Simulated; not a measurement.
# Ge6Mo2W: what a guessed cell relaxes into, part 2 of 4

The task: take a trial cell of Ge6Mo2W to zero force and stress.

DFT PBE, scalar-relativistic, plane waves, PAW. Earlier steps stand in the parts before.

**3. A loose first relaxation**

Input file input.yaml:

```yaml
crystal:
  lattice:
    - [-1.7876055, 1.7876055, 13.22274129]
    - [1.7876055, -1.7876055, 13.22274129]
    - [1.7876055, 1.7876055, -13.22274129]
  atoms:
    - { symbol: Ge, position: [0.05389142, 0.05389142, 0.0] }
    - { symbol: Ge, position: [0.72055809, 0.72055809, 0.0] }
    - { symbol: Ge, position: [0.38722475, 0.38722475, 0.0] }
    - { symbol: Ge, position: [0.94610858, 0.94610858, 0.0] }
    - { symbol: Ge, position: [0.61277525, 0.61277525, 0.0] }
    - { symbol: Ge, position: [0.27944191, 0.27944191, 0.0] }
    - { symbol: Mo, position: [0.83333333, 0.83333333, 0.0] }
    - { symbol: Mo, position: [0.16666667, 0.16666667, 0.0] }
    - { symbol: W, position: [0.5, 0.5, 0.0] }
basis:
  ecutwfc: 420
kpoints:
  mp_grid: { grid: [6, 6, 6] }
hamiltonian:
  xc: pbe
scf:
  occupations: { method: gaussian, width: 0.1 }
  lower_state_search: "off"
output:
  forces: true
  stress: true
  eigenvalues: true
relax:
  adjacent_minimum: "off"
  f_tol: 0.04
  max_steps: 70
  cell: { stress_tol: 0.4 }
```

Command:

```
$ dft run input.yaml --threads 4 --pin off --max-ram 8192MiB --backend cpu --events-out ev --progress --plain --runs-dir out
```

Log:

```text
Warning: RAYON_NUM_THREADS=4 ignored (pool sized by the plan → 4); use --threads N
basis.fft_grid_basis auto: the FFT boxes are laid along the combinations [[1, 0, 1], [0, 1, 1], [0, 0, 1]] of the cell's own vectors, 3.575, 3.575 and 13.462 Å long. The dense box has 24×24×90 points. Along the cell's own vectors, as sized, it would have 90×90×90, 14.06 times as many. Of the 16 symmetry operations that the crystal satisfies within crystal.symmetry.tolerance (time reversal apart; of a slab, those that keep its plane) the dense box along the cell's own vectors carries 16, and the one as laid loses 12 of those. basis.fft_grid_basis: typed keeps the cell's own vectors: state it where this run's energies or levels are differenced outside the engine with another run's, or held beside a run that keeps those vectors.
Engine: dft, x86_64-unknown-linux-gnu
Pseudopotentials: kind: paw
Pseudopotential: Ge, paw, valence charge 14, recommended cutoff 420 eV (normal), Ge.paw
Pseudopotential: Mo, paw, valence charge 14, recommended cutoff 420 eV (normal), Mo.paw
Pseudopotential: W, paw, valence charge 14, recommended cutoff 420 eV (normal), W.paw
Functional definition: PBE
  parameter kappa = 0.804
  parameter beta = 0.06672455060314922
  exchange = pbe_x(kappa = kappa, mu = beta*pi^2/3)
  correlation = pbe_c(beta = beta)
Crystal: 9 atoms, lattice volume = 169.015 Å³
Basis set: ecut = 420 eV, 3277 PW (Γ), FFT grids on a1+a3, a2+a3, a3, exchange–correlation on 48×48×180 points (8 copies of the dense FFT grid, shifted against one another)
Bands: 76, of which v1, the nominal top of the filled ones, is band 63 counted from 1 (62 counted from 0)
Symmetry: 16 space group operations
Space group: I4/mmm (ITA 139), of the structure as read, at distance tolerance 5.5e-5 Å
k-points: 30 of 216
Non-local potential: Ge, projectors of the file, l = 0: 2, l = 1: 2, l = 2: 3, l = 3: 1
Non-local potential: Mo, projectors of the file, l = 0: 3, l = 1: 2, l = 2: 2, l = 3: 1
Non-local potential: W, projectors of the file, l = 0: 3, l = 1: 2, l = 2: 2, l = 3: 1
PAW form: soft (Blöchl's): semilocal exchange-correlation on the pseudo side does not see the compensation charge
PAW one-centre angular grid: Ge, 590 points (default); XC on 64 Gauss nodes
PAW one-centre angular grid: Mo, 590 points (default); XC on 64 Gauss nodes
PAW one-centre angular grid: W, 590 points (default); XC on 64 Gauss nodes
Initial density: superposition of atomic densities (neutral atoms: chi_scale 0, normalization atom), corrected by the library's trained network
Initial wavefunctions: pseudopotential atomic-orbital guess
Functional: x = pbe(κ = 0.804, μ = 0.2195149727645171), c = pbe(β = 0.06672455060314922)
SCF iter   1: F=—  HF=-46065.023659 eV  |F-HF|=—  |Δ(HF+E_count)|=         —  Δρ=2.74e-3  dr2=3.12e-2  ethr=1.77e-3  ⟨swp⟩=5.9  Hψ=9171  notcnv=0  defer=1
preconditioner: auto → Kerker (q_TF=auto, 2.598 Å⁻¹)  [metal: Δε(μ)=0.028 eV  Ē_g=18.232 eV  σ=0.100 eV  W_gap=0.15  n_scr=54 (ndim 8)  ℏωp=28.8 eV  f_vac=0.000  D(μ)=5.04/eV (n_scr^D=32)]
SCF iter   2: F=—  HF=-46065.024579 eV  |F-HF|=—  |Δ(HF+E_count)|=   9.20e-4  Δρ=1.63e-3  dr2=1.18e-2  ethr=2.48e-5  ⟨swp⟩=1.0  Hψ=2656  notcnv=0  defer=2
SCF iter   3: F=—  HF=-46065.024498 eV  |F-HF|=—  |Δ(HF+E_count)|=   8.06e-5  Δρ=2.57e-4  dr2=2.79e-4  ethr=9.36e-6  ⟨swp⟩=2.0  Hψ=2456  notcnv=0  defer=2
SCF iter   4: F=—  HF=-46065.024456 eV  |F-HF|=—  |Δ(HF+E_count)|=   4.23e-5  Δρ=9.57e-5  dr2=3.52e-5  ethr=2.22e-7  ⟨swp⟩=2.0  Hψ=3585  notcnv=0  defer=2
SCF iter   5: F=—  HF=-46065.024427 eV  |F-HF|=—  |Δ(HF+E_count)|=   2.89e-5  Δρ=5.15e-5  dr2=9.53e-6  ethr=2.80e-8  ⟨swp⟩=2.0  Hψ=3527  notcnv=0  defer=2
SCF iter   6: F=—  HF=-46065.024427 eV  |F-HF|=—  |Δ(HF+E_count)|=   3.24e-7  Δρ=1.47e-5  dr2=1.10e-6  ethr=7.56e-9  ⟨swp⟩=2.0  Hψ=3254  notcnv=0  defer=2
SCF iter   7: F=—  HF=-46065.024427 eV  |F-HF|=—  |Δ(HF+E_count)|=   3.56e-8  Δρ=3.26e-6  dr2=2.08e-7  ethr=8.69e-10  ⟨swp⟩=2.0  Hψ=2513  notcnv=0  defer=2
SCF iter   8: F=-46065.024427 eV  HF=-46065.024427 eV  |F-HF|=1.07e-8  |Δ(HF+E_count)|=   7.07e-9  Δρ=1.03e-6  dr2=1.19e-8  ethr=7.94e-11  ⟨swp⟩=7.1  Hψ=7719  notcnv=0
SCF 1 converged in 8 iterations: F = -46065.024427 eV  dr2 = 1.19e-8
relax step   1: F+E_penalty+E_count = -46065.02442679 eV  Δ(F+E_penalty+E_count) = +0.000e0 eV  max|allowed force component| = 4.140e-1 eV/Å  Δτ_max = 0.0000 Å  P = -20.583 GPa  Ω = 169.015 Å³  (8 SCF iters, dr2 threshold 1.00e-7 eV, accepted)
Crystal: 9 atoms, lattice volume = 145.934 Å³
Basis set: ecut = 420 eV, 2867 PW (Γ), FFT grids on a1+a3, a2+a3, a3, exchange–correlation on 48×48×180 points (8 copies of the dense FFT grid, shifted against one another)
Initial density: handed on by an earlier stage of this run
Initial wavefunctions: those handed on with the density
iter 1 solved again at ethr=1.64e-4 eV; its pass at ethr=3.10e-3 eV (dr2=2.07e-1 eV) is discarded
SCF iter   1: F=—  HF=-46067.233981 eV  |F-HF|=—  |Δ(HF+E_count)|=         —  Δρ=6.78e-3  dr2=2.08e-1  ethr=1.64e-4  ⟨swp⟩=1.1  Hψ=9797  notcnv=0
preconditioner: auto → Kerker (q_TF=auto, 2.662 Å⁻¹)  [metal: Δε(μ)=0.045 eV  Ē_g=18.909 eV  σ=0.100 eV  W_gap=0.24  n_scr=54 (ndim 8)  ℏωp=31.0 eV  f_vac=0.000  D(μ)=3.15/eV (n_scr^D=14)]
SCF iter   2: F=—  HF=-46067.229533 eV  |F-HF|=—  |Δ(HF+E_count)|=   4.45e-3  Δρ=4.31e-3  dr2=1.20e-1  ethr=1.64e-4  ⟨swp⟩=1.0  Hψ=2280  notcnv=0
SCF iter   3: F=—  HF=-46067.222865 eV  |F-HF|=—  |Δ(HF+E_count)|=   6.67e-3  Δρ=9.29e-4  dr2=1.11e-2  ethr=9.51e-5  ⟨swp⟩=1.7  Hψ=2323  notcnv=0
SCF iter   4: F=—  HF=-46067.222391 eV  |F-HF|=—  |Δ(HF+E_count)|=   4.74e-4  Δρ=5.37e-4  dr2=1.41e-3  ethr=8.82e-6  ⟨swp⟩=2.1  Hψ=3169  notcnv=0
SCF iter   5: F=—  HF=-46067.222077 eV  |F-HF|=—  |Δ(HF+E_count)|=   3.14e-4  Δρ=2.22e-4  dr2=1.69e-4  ethr=1.12e-6  ⟨swp⟩=2.0  Hψ=3260  notcnv=0
SCF iter   6: F=—  HF=-46067.221990 eV  |F-HF|=—  |Δ(HF+E_count)|=   8.70e-5  Δρ=4.84e-5  dr2=6.48e-6  ethr=1.34e-7  ⟨swp⟩=1.4  Hψ=2297  notcnv=0
SCF iter   7: F=-46067.221990 eV  HF=-46067.221990 eV  |F-HF|=1.91e-7  |Δ(HF+E_count)|=   4.79e-8  Δρ=1.30e-5  dr2=4.03e-7  ethr=7.14e-10  ⟨swp⟩=6.7  Hψ=8623  notcnv=0
SCF 2 converged in 7 iterations: F = -46067.221990 eV  dr2 = 4.03e-7
relax step   2: F+E_penalty+E_count = -46067.22198971 eV  Δ(F+E_penalty+E_count) = -2.198e0 eV  max|allowed force component| = 2.421e-1 eV/Å  Δτ_max = 0.0180 Å  P = -7.290 GPa  Ω = 145.934 Å³  energy of the carried Pulay correction = +5.586e-3 eV  (7 SCF iters, dr2 threshold 9.00e-7 eV, accepted)
Crystal: 9 atoms, lattice volume = 134.907 Å³
Basis set: ecut = 420 eV, 2669 PW (Γ), FFT grids on a1+a3, a2+a3, a3, exchange–correlation on 48×48×180 points (8 copies of the dense FFT grid, shifted against one another)
iter 1 solved again at ethr=9.06e-5 eV; its pass at ethr=3.10e-3 eV (dr2=1.14e-1 eV) is discarded
SCF iter   1: F=—  HF=-46067.356882 eV  |F-HF|=—  |Δ(HF+E_count)|=         —  Δρ=4.65e-3  dr2=1.14e-1  ethr=9.06e-5  ⟨swp⟩=1.2  Hψ=11135  notcnv=0
preconditioner: auto → Kerker (q_TF=auto, 2.697 Å⁻¹)  [metal: Δε(μ)=0.042 eV  Ē_g=19.335 eV  σ=0.100 eV  W_gap=0.23  n_scr=46 (ndim 8)  ℏωp=32.3 eV  f_vac=0.000  D(μ)=2.86/eV (n_scr^D=14)]
SCF iter   2: F=—  HF=-46067.355515 eV  |F-HF|=—  |Δ(HF+E_count)|=   1.37e-3  Δρ=2.79e-3  dr2=6.23e-2  ethr=9.06e-5  ⟨swp⟩=1.0  Hψ=2280  notcnv=0
SCF iter   3: F=—  HF=-46067.352918 eV  |F-HF|=—  |Δ(HF+E_count)|=   2.60e-3  Δρ=6.87e-4  dr2=4.33e-3  ethr=4.94e-5  ⟨swp⟩=1.1  Hψ=2282  notcnv=0
SCF iter   4: F=—  HF=-46067.352644 eV  |F-HF|=—  |Δ(HF+E_count)|=   2.74e-4  Δρ=3.68e-4  dr2=6.87e-4  ethr=3.44e-6  ⟨swp⟩=2.0  Hψ=3171  notcnv=0
SCF iter   5: F=—  HF=-46067.352487 eV  |F-HF|=—  |Δ(HF+E_count)|=   1.57e-4  Δρ=1.54e-4  dr2=8.62e-5  ethr=5.45e-7  ⟨swp⟩=2.0  Hψ=3310  notcnv=0
SCF iter   6: F=—  HF=-46067.352484 eV  |F-HF|=—  |Δ(HF+E_count)|=   3.30e-6  Δρ=2.72e-5  dr2=1.06e-6  ethr=6.84e-8  ⟨swp⟩=1.6  Hψ=2366  notcnv=0
SCF iter   7: F=-46067.352484 eV  HF=-46067.352484 eV  |F-HF|=3.55e-8  |Δ(HF+E_count)|=   1.20e-7  Δρ=7.05e-6  dr2=7.33e-8  ethr=7.14e-10  ⟨swp⟩=5.9  Hψ=8261  notcnv=0
SCF 3 converged in 7 iterations: F = -46067.352484 eV  dr2 = 7.33e-8
relax step   3: F+E_penalty+E_count = -46067.35248421 eV  Δ(F+E_penalty+E_count) = -1.305e-1 eV  max|allowed force component| = 1.465e-1 eV/Å  Δτ_max = 0.0390 Å  P = +4.610 GPa  Ω = 134.907 Å³  energy of the carried Pulay correction = +8.556e-3 eV  (7 SCF iters, dr2 threshold 9.00e-7 eV, accepted)
[... 11 lines left out ...]
relax step   4: F+E_penalty+E_count = -46067.41081968 eV  Δ(F+E_penalty+E_count) = -5.834e-2 eV  max|allowed force component| = 2.559e-2 eV/Å  Δτ_max = 0.0141 Å  P = -0.360 GPa  Ω = 138.906 Å³  energy of the carried Pulay correction = +7.454e-3 eV  (6 SCF iters, dr2 threshold 9.00e-7 eV, accepted)
[... 12 lines left out ...]
relax step   5: F+E_penalty+E_count = -46067.41164375 eV  Δ(F+E_penalty+E_count) = -8.241e-4 eV  max|allowed force component| = 7.381e-3 eV/Å  Δτ_max = 0.0015 Å  P = -0.011 GPa  Ω = 138.585 Å³  energy of the carried Pulay correction = +7.542e-3 eV  (6 SCF iters, dr2 threshold 7.19e-7 eV, accepted)
Initial wavefunctions: pseudopotential atomic-orbital guess (no wavefunctions were taken with the density)
iter 1 solved again at ethr=1.65e-8 eV; its pass at ethr=3.10e-3 eV (dr2=2.08e-5 eV) is discarded
SCF iter   1: F=—  HF=-46067.404235 eV  |F-HF|=—  |Δ(HF+E_count)|=         —  Δρ=2.39e-4  dr2=1.20e-5  ethr=1.65e-8  ⟨swp⟩=3.1  Hψ=15438  notcnv=0
preconditioner: auto → Kerker (q_TF=auto, 2.685 Å⁻¹)  [metal: Δε(μ)=0.024 eV  Ē_g=19.199 eV  σ=0.100 eV  W_gap=0.13  n_scr=46 (ndim 8)  ℏωp=31.9 eV  f_vac=0.000  D(μ)=2.84/eV (n_scr^D=14)]
SCF iter   2: F=—  HF=-46067.404200 eV  |F-HF|=—  |Δ(HF+E_count)|=   3.58e-5  Δρ=1.62e-4  dr2=1.09e-5  ethr=9.54e-9  ⟨swp⟩=2.0  Hψ=3705  notcnv=0
SCF iter   3: F=—  HF=-46067.404206 eV  |F-HF|=—  |Δ(HF+E_count)|=   6.03e-6  Δρ=6.03e-5  dr2=1.72e-6  ethr=8.64e-9  ⟨swp⟩=2.4  Hψ=4164  notcnv=0
SCF iter   4: F=—  HF=-46067.404205 eV  |F-HF|=—  |Δ(HF+E_count)|=   5.03e-7  Δρ=8.85e-6  dr2=6.72e-8  ethr=1.36e-9  ⟨swp⟩=3.0  Hψ=4440  notcnv=0
iter 5 did not close the SCF: its close was put off for the readings that it lacked (scf_convergence_deferred on its scf_iter line)
SCF iter   5: F=-46067.404205 eV  HF=-46067.404205 eV  |F-HF|=1.65e-9  |Δ(HF+E_count)|=   3.15e-8  Δρ=1.27e-6  dr2=2.61e-9  ethr=5.33e-11  ⟨swp⟩=2.0  Hψ=3787  notcnv=0
SCF iter   6: F=-46067.404205 eV  HF=-46067.404205 eV  |F-HF|=2.40e-10  |Δ(HF+E_count)|=  2.69e-10  Δρ=2.76e-7  dr2=3.05e-10  ethr=2.07e-12  ⟨swp⟩=2.0  Hψ=7325  notcnv=0
SCF 6 converged in 6 iterations: F = -46067.404205 eV  dr2 = 3.05e-10
relax step   6: F+E_penalty+E_count = -46067.40420511 eV  Δ(F+E_penalty+E_count) = +7.439e-3 eV  max|allowed force component| = 7.417e-3 eV/Å  Δτ_max = 0.0000 Å  P = -0.019 GPa  Ω = 138.585 Å³  stress off target by 5.40e-2 GPa  SCF on the basis re-selected at this cell (its energy is not comparable with the rows above)  (6 SCF iters)
basis re-selected at this cell: Δ(F+E_penalty+E_count) = +7.439e-3 eV, ΔP = -0.008 GPa vs the last step (what re-selecting the basis moved, of the pressure what is left beyond the Pulay correction that the steps carried, after the strain that the cell walked since its last selection, with what the two solves' SCF thresholds leave and, on support functions, any second-order correction that the steps lacked; it is no measure of the basis error at this ecutwfc). This SCF's stress stands 5.40e-2 GPa from its target on what of the cell is left free (relax.cell.stress_tol is 4.00e-1 GPa) and its largest allowed force component is 7.42e-3 eV/Å (relax.f_tol is 4.00e-2 eV/Å): within both
SCF converged after 6 iterations
Free energy (F): -46067.404205 eV
Harris-Foulkes:  -46067.404205 eV  (|F-HF|=2.40e-10)
Internal energy: -46067.389994 eV  (E = F + TS)
E sigma→0 (E₀):  -46067.397100 eV
Entropy (-TS):   -0.014211 eV (-1.579 meV/atom)
Fermi energy:    16.827299 eV
--- Per-component energies (eV) ---
  E_band       = -597.310870
  E_kinetic    = 2010.646917
  E_local      = -13938.009980  (includes V_loc(G=0)·N_el)
  E_nonlocal   = 2801.218443
  E_hartree    = 5957.536717
  E_xc         = -1092.882361
  E_vxc        = -1092.531427  (∫ρ·V_xc dr)
  E_paw        = -27086.954661  (= ΣΔE_a)
  E_vpaw       = -2293.710570  (= ΣTr[D̂ρ^β])
  E_aug_tail   = 0.002048  (compensation charges beyond the density's cutoff)
  E_ewald      = -14718.947116
  E_smearing   = -0.014211  (= −TS)
  E_closure    = -0.000000  (closes the sum)
  Σ components = -46067.404205   (vs F -46067.404205, Δ=0.00e0)
--- Forces (eV/Å), atoms counted from 1 ---
  atom   1  Ge     0.00000000    -0.00000000     0.00084473
  atom   2  Ge     0.00000000    -0.00000000    -0.00149350
  atom   3  Ge     0.00000000    -0.00000000    -0.00509897
  atom   4  Ge     0.00000000     0.00000000    -0.00084473
  atom   5  Ge     0.00000000     0.00000000     0.00509897
  atom   6  Ge     0.00000000    -0.00000000     0.00149350
  atom   7  Mo     0.00000000     0.00000000     0.00741728
  atom   8  Mo     0.00000000     0.00000000    -0.00741728
  atom   9  W     -0.00000000     0.00000000     0.00000000
  max |Σ_I F_I| component: 9.76e-19 eV/Å
--- Stress (GPa, compression-positive) ---
       -0.001570       0.000000       0.000000
        0.000000      -0.001570       0.000000
       -0.000000      -0.000000      -0.054017
  P = ⅓ Tr σ = -0.0191 GPa (-0.191 kbar)
--- Band table (eV; the first three rows and the last of 30) ---
  k-point 0: bands = ["-57.1559", "-44.0447", "-44.0446", "-21.4122", "-21.3916", "-21.3916", "-18.1579", "-18.1532", "-18.1183", "-18.1183", "-18.1183", "-18.1183", "-7.9165", "-7.9140", "-7.8854", "-7.8820", "-7.8791", "-7.8749", "-7.8703", "-7.8703", "-7.8686", "-7.8647", "-7.8647", "-7.8621", "-7.8544", "-7.8323", "-7.8323", "-7.8029", "-7.7956", "-7.7942", "-7.7942", "-7.7901", "-7.7788", "-7.7655", "-7.7655", "-7.7612", "-7.7576", "-7.7567", "-7.7567", "-7.7526", "-7.7462", "-7.7447", "3.2799", "4.2841", "4.3711", "7.3543", "7.5754", "10.9084", "11.9977", "13.9682", "14.1243", "14.2538", "14.5384", "14.5384", "15.2825", "15.3131", "15.3490", "15.3490", "15.3921", "15.3921", "17.2108", "17.2258", "17.5779", "17.6203", "17.6203", "17.6692", "17.7768", "17.7768", "17.8491", "19.4164", "20.3183", "20.3183", "20.3537", "21.7295", "21.7295", "21.9000"]
  k-point 1: bands = ["-57.1538", "-44.0397", "-44.0396", "-21.4240", "-21.4217", "-21.4046", "-18.1561", "-18.1559", "-18.1528", "-18.1527", "-18.1478", "-18.1443", "-7.9077", "-7.9053", "-7.8938", "-7.8879", "-7.8843", "-7.8804", "-7.8788", "-7.8659", "-7.8659", "-7.8593", "-7.8558", "-7.8514", "-7.8449", "-7.8406", "-7.8264", "-7.8068", "-7.8022", "-7.7938", "-7.7900", "-7.7850", "-7.7798", "-7.7767", "-7.7743", "-7.7585", "-7.7546", "-7.7513", "-7.7491", "-7.7479", "-7.7412", "-7.7381", "4.0677", "5.0062", "5.0658", "7.9160", "8.0749", "11.1538", "11.5165", "13.1525", "13.2054", "13.2282", "13.3157", "13.5376", "14.3968", "15.1459", "15.1475", "15.1851", "15.2044", "15.2302", "15.6474", "15.8210", "15.8628", "17.6746", "17.6989", "18.0059", "18.1074", "18.2544", "19.8937", "20.2312", "20.3262", "20.4083", "20.5331", "20.6794", "21.5863", "21.5986"]
  k-point 2: bands = ["-57.1497", "-44.0298", "-44.0298", "-21.4838", "-21.4815", "-21.3906", "-18.2244", "-18.2242", "-18.2213", "-18.2211", "-18.1297", "-18.1285", "-7.9171", "-7.8944", "-7.8896", "-7.8862", "-7.8835", "-7.8814", "-7.8803", "-7.8594", "-7.8558", "-7.8536", "-7.8530", "-7.8374", "-7.8200", "-7.8069", "-7.8061", "-7.8046", "-7.8020", "-7.7981", "-7.7907", "-7.7874", "-7.7809", "-7.7741", "-7.7720", "-7.7694", "-7.7637", "-7.7569", "-7.7484", "-7.7473", "-7.7459", "-7.7302", "6.0597", "6.8204", "6.8593", "8.4147", "8.4512", "10.5901", "11.2555", "11.5372", "11.8731", "11.9606", "12.7054", "13.0539", "13.9748", "14.1039", "14.3379", "14.6954", "14.7176", "14.7470", "15.0468", "15.2434", "15.2699", "16.8499", "16.9555", "18.0176", "18.1940", "19.4577", "19.5923", "19.6735", "19.7208", "19.8021", "20.2947", "20.3580", "20.8476", "21.8138"]
  k-point 29: bands = ["-57.1559", "-44.0447", "-44.0446", "-21.4122", "-21.3916", "-21.3916", "-18.1579", "-18.1532", "-18.1183", "-18.1183", "-18.1182", "-18.1182", "-7.9300", "-7.8860", "-7.8840", "-7.8811", "-7.8787", "-7.8769", "-7.8755", "-7.8749", "-7.8749", "-7.8689", "-7.8619", "-7.8531", "-7.8531", "-7.8427", "-7.8427", "-7.7949", "-7.7909", "-7.7833", "-7.7833", "-7.7802", "-7.7789", "-7.7787", "-7.7761", "-7.7761", "-7.7617", "-7.7571", "-7.7534", "-7.7534", "-7.7448", "-7.7368", "3.4313", "3.7037", "5.0744", "6.3530", "9.2166", "9.3285", "13.8072", "13.8196", "13.9574", "14.1608", "14.2277", "14.7270", "14.7270", "14.7704", "14.7704", "15.2486", "16.3421", "16.3421", "16.4067", "16.4067", "17.2112", "17.2255", "17.5779", "17.8885", "17.9553", "19.1085", "19.1085", "19.3132", "19.3132", "19.5239", "20.8832", "21.6399", "22.0465", "22.2476"]
--- Relaxed structure (5 steps of the walk, 5 accepted, 1 SCFs on fresh bases) ---
  F+E_penalty+E_count = -46067.40420511 eV   max|allowed force component| = 7.417e-3 eV/Å   (the final SCF, on the basis selected at the relaxed cell)
  cell:  # Å, volume = 138.5850 Å³
    - [-1.6691814971378127, 1.6691814971378127, 12.435091140728328]
    - [1.6691814971378127, -1.6691814971378127, 12.435091140728328]
    - [1.6691814971378127, 1.6691814971378127, -12.435091140728328]
  atoms:
    - { symbol: Ge, position: [0.05422623467991355, 0.05422623467991355, -6.440894758015665e-34] }
    - { symbol: Ge, position: [0.7206625818214242, 0.7206625818214242, -2.2927486349837533e-34] }
    - { symbol: Ge, position: [0.38705874978322774, 0.38705874978322774, 6.256400320484064e-34] }
    - { symbol: Ge, position: [0.9457737653200864, 0.9457737653200864, -8.088502865605619e-34] }
    - { symbol: Ge, position: [0.6129412502167723, 0.6129412502167723, 5.795180267630316e-34] }
    - { symbol: Ge, position: [0.2793374181785759, 0.2793374181785759, -3.912207110421389e-34] }
    - { symbol: Mo, position: [0.8334274613397191, 0.8334274613397191, -1.8916556267087241e-34] }
    - { symbol: Mo, position: [0.166572538660281, 0.166572538660281, -1.1320254819100509e-35] }
    - { symbol: W, position: [0.5, 0.5, -1.7756022590771852e-35] }
```

Run time: 58 s. Hardware: 4 threads of Intel Xeon at 2.70GHz, shared host; peak memory 0.82 GiB.

Step by step:

| step | energy from step 1 (eV/cell) | largest force component (eV/Å) | pressure (GPa) | volume (Å³) |
| --- | --- | --- | --- | --- |
| 1 | 0.0000 | 0.4140 | -20.58 | 169.01 |
| 2 | -2.1976 | 0.2421 | -7.29 | 145.93 |
| 3 | -2.3281 | 0.1465 | 4.61 | 134.91 |
| 4 | -2.3864 | 0.0256 | -0.36 | 138.91 |
| 5 | -2.3872 | 0.0074 | -0.01 | 138.58 |
| 6 | -2.3798 | 0.0074 | -0.02 | 138.58 |

Step 1 is the start. Step 6 repeats the geometry before it on a plane-wave basis chosen anew for that cell, so its energy need not be comparable with the rows above.

Lengths and angles in the start's conventional setting:

|  | before | after | change |
| --- | --- | --- | --- |
| a (Å) | 3.575 | 3.338 | -6.6 % |
| b (Å) | 3.575 | 3.338 | -6.6 % |
| c (Å) | 26.445 | 24.870 | -6.0 % |
| volume (Å³/atom) | 18.78 | 15.40 | -18.0 % |
| shortest distance (Å) | 2.850 | 2.679 | -6.0 % |
| space group (0.01 Å) | I4/mmm | I4/mmm | same |

Forces and stress were held to the start's 16 operations: a distortion of lower symmetry was not tested.

(Part 2 of 4 ends here.)
